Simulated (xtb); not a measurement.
# AlBrCl2 (AlCl2Br) at GFN0-xTB

Aim: the energy change on altering one bond length of AlBrCl2 (AlCl2Br) at GFN0-xTB, from 2 runs. 

The calculation is run with xtb 6.7.1.

12 further runs of the same task are left out: 12 set aside as unsound or not needed.

**1. The structure to begin with**

The species is AlBrCl2 (4 atoms), meant as a singlet with charge 0. As SMILES, `[Cl][Al]([Cl])[Br]`. The shape comes from GFN2-xTB, which is rough for such elements, and wasn't checked as a minimum.

Bond lengths: Al1–Cl2 2.022 Å, Al1–Cl3 2.022 Å, Al1–Br4 2.255 Å. Angles: Cl2–Al1–Cl3 124.4°, Cl2–Al1–Br4 117.8°, Cl3–Al1–Br4 117.8°.

**2. Energy and forces at GFN0-xTB**

.CHRG

```
0
```

.UHF

```
0
```

input.xyz

```xyz
4

Al     0.04693     0.07972    -0.00070
Cl     2.06663    -0.02484     0.01291
Cl    -1.00817     1.80409    -0.01732
Br    -1.10539    -1.85897     0.00512
```

Started as:

```console
$ xtb input.xyz --gfn 0 --grad > run.log
```

The program printed (excerpt; [...] marks lines left out):

```text
* xtb version 6.7.1
[...]
          :  # basis functions                  40          :
[...]
          :  # electrons                        24          :
[...]
 Zeroth order Hamiltonian       ...        0 min,  0.000 sec ( 10.721%)
[...]
         ::                     SUMMARY                     ::
         :::::::::::::::::::::::::::::::::::::::::::::::::::::
         :: total energy             -13.645796935126 Eh    ::
         :: gradient norm              0.024689557719 Eh/a0 ::
         :: HOMO-LUMO gap              5.123095688518 eV    ::
         ::.................................................::
         :: H0 energy                -13.611771223815 Eh    ::
         :: repulsion energy           0.033453039957 Eh    ::
         :: electrostat energy        -0.066225213926 Eh    ::
         :: -> Gsolv                   0.000000000000 Eh    ::
         ::    -> Gsasa                0.000000000000 Eh    ::
         ::    -> Gshift               0.000000000000 Eh    ::
         :: dispersion energy         -0.001253537342 Eh    ::
         :: short-range corr.          0.000000000000 Eh    ::
         :: add. restraining           0.000000000000 Eh    ::
         :: total charge               0.000000000000 e     ::
         :::::::::::::::::::::::::::::::::::::::::::::::::::::
[...]
        12        2.0000           -0.4282307             -11.6527 (HOMO)
        13                         -0.2399604              -6.5297 (LUMO)
[...]
     #   Z          covCN         q      C6AA      α(0)
     1  13 Al       2.331     0.408   149.312    24.775
     2  17 Cl       0.770    -0.118   100.713    15.339
     3  17 Cl       0.770    -0.118   100.716    15.339
     4  35 Br       0.795    -0.173   185.098    21.949
[...]
     #   Z sym  total        # sym  WBO       # sym  WBO       # sym  WBO
 ---------------------------------------------------------------------------
     1  13 Al   2.913 --     4 Br   1.031     3 Cl   0.941     2 Cl   0.940
     2  17 Cl   1.021 --     1 Al   0.940
     3  17 Cl   1.022 --     1 Al   0.941
     4  35 Br   1.113 --     1 Al   1.031
 ---------------------------------------------------------------------------
[...]
          | TOTAL ENERGY              -13.645796935126 Eh   |
          | GRADIENT NORM               0.024689557719 Eh/α |
          | HOMO-LUMO GAP               5.123095688518 eV   |
           -------------------------------------------------
[...]
```

Standard error:

```text
normal termination of xtb
```

Run time: 0.034 s. Hardware: 1 thread of Intel Xeon Platinum 8375C at 2.90GHz (Ice Lake), shared host.

**3. The distorted shape**

struc.tmol

```
$coord
      1.085573959279     -1.478585970595      0.014380815808  al
      4.902253813185     -1.676175734186      0.040099988365  cl
     -1.905165187064      3.409236004176     -0.032730056479  cl
     -1.091995248650     -5.142179111146      0.025379021854  br
$end
```

Started as:

```console
$ xtb struc.tmol --json --grad --gfn 0 | tee run.log
```

The program printed (excerpt; [...] marks lines left out):

```text
* xtb version 6.7.1
[...]
          :  # basis functions                  40          :
[...]
          :  # electrons                        24          :
[...]
 Zeroth order Hamiltonian       ...        0 min,  0.000 sec ( 11.313%)
[...]
         ::                     SUMMARY                     ::
         :::::::::::::::::::::::::::::::::::::::::::::::::::::
         :: total energy             -13.609138802723 Eh    ::
         :: gradient norm              0.024955220838 Eh/a0 ::
         :: HOMO-LUMO gap              3.204904555247 eV    ::
         ::.................................................::
         :: H0 energy                -13.551748843617 Eh    ::
         :: repulsion energy           0.021333672747 Eh    ::
         :: electrostat energy        -0.077470249013 Eh    ::
         :: -> Gsolv                   0.000000000000 Eh    ::
         ::    -> Gsasa                0.000000000000 Eh    ::
         ::    -> Gshift               0.000000000000 Eh    ::
         :: dispersion energy         -0.001253382840 Eh    ::
         :: short-range corr.          0.000000000000 Eh    ::
         :: add. restraining           0.000000000000 Eh    ::
         :: total charge              -0.000000000000 e     ::
         :::::::::::::::::::::::::::::::::::::::::::::::::::::
[...]
        12        2.0000           -0.4299751             -11.7002 (HOMO)
        13                         -0.3121970              -8.4953 (LUMO)
[...]
     #   Z          covCN         q      C6AA      α(0)
     1  13 al       1.731     0.430   231.490    35.570
     2  17 cl       0.770    -0.098   100.104    15.293
     3  17 cl       0.169    -0.176    97.944    15.063
     4  35 br       0.794    -0.157   184.648    21.922
[...]
     #   Z sym  total        # sym  WBO       # sym  WBO       # sym  WBO
 ---------------------------------------------------------------------------
     1  13 al   2.632 --     4 br   1.226     2 cl   1.105     3 cl   0.301
     2  17 cl   1.191 --     1 al   1.105
     3  17 cl   0.340 --     1 al   0.301
     4  35 br   1.314 --     1 al   1.226
 ---------------------------------------------------------------------------
[...]
          | TOTAL ENERGY              -13.609138802723 Eh   |
          | GRADIENT NORM               0.024955220838 Eh/α |
          | HOMO-LUMO GAP               3.204904555247 eV   |
           -------------------------------------------------
[...]
```

Standard error:

```text
normal termination of xtb
```

Run time: 0.034 s. Hardware: 1 thread of Intel Xeon Platinum 8375C at 2.90GHz (Ice Lake), shared host.

**4. What came out**

Level: GFN0-xTB.

| quantity | value |
| --- | --- |
| first shape: total energy | -13.64580 Eh |
| first shape: dipole moment | 1.26 D |
| first shape: HOMO energy | -11.65 eV |
| first shape: LUMO energy | -6.53 eV |
| first shape: HOMO–LUMO gap | 5.12 eV |
| first shape: dispersion energy | -3.29 kJ/mol |
| first shape: largest force on an atom | 0.757 eV/Å |
| first shape: mean polarisability (D4 model) | 77.4 bohr³ |
| distorted shape: total energy | -13.60914 Eh |
| distorted shape: dipole moment | 7.92 D |
| distorted shape: HOMO energy | -11.70 eV |
| distorted shape: LUMO energy | -8.50 eV |
| distorted shape: HOMO–LUMO gap | 3.20 eV |
| distorted shape: dispersion energy | -3.29 kJ/mol |
| distorted shape: largest force on an atom | 0.709 eV/Å |
| distorted shape: mean polarisability (D4 model) | 87.8 bohr³ |
| energy change with the Al1–Cl3 bond stretched from 2.022 to 3.032 Å | 0.998 eV |

In words: With the Al1–Cl3 bond stretched from 2.022 to 3.032 Å the energy rises by 1.00 eV (23.0 kcal/mol). The first shape isn't relaxed at this level, so the change isn't measured from a minimum. The largest force (first shape) is 0.76 eV/Å: the shape isn't a stationary point for this species at this level.
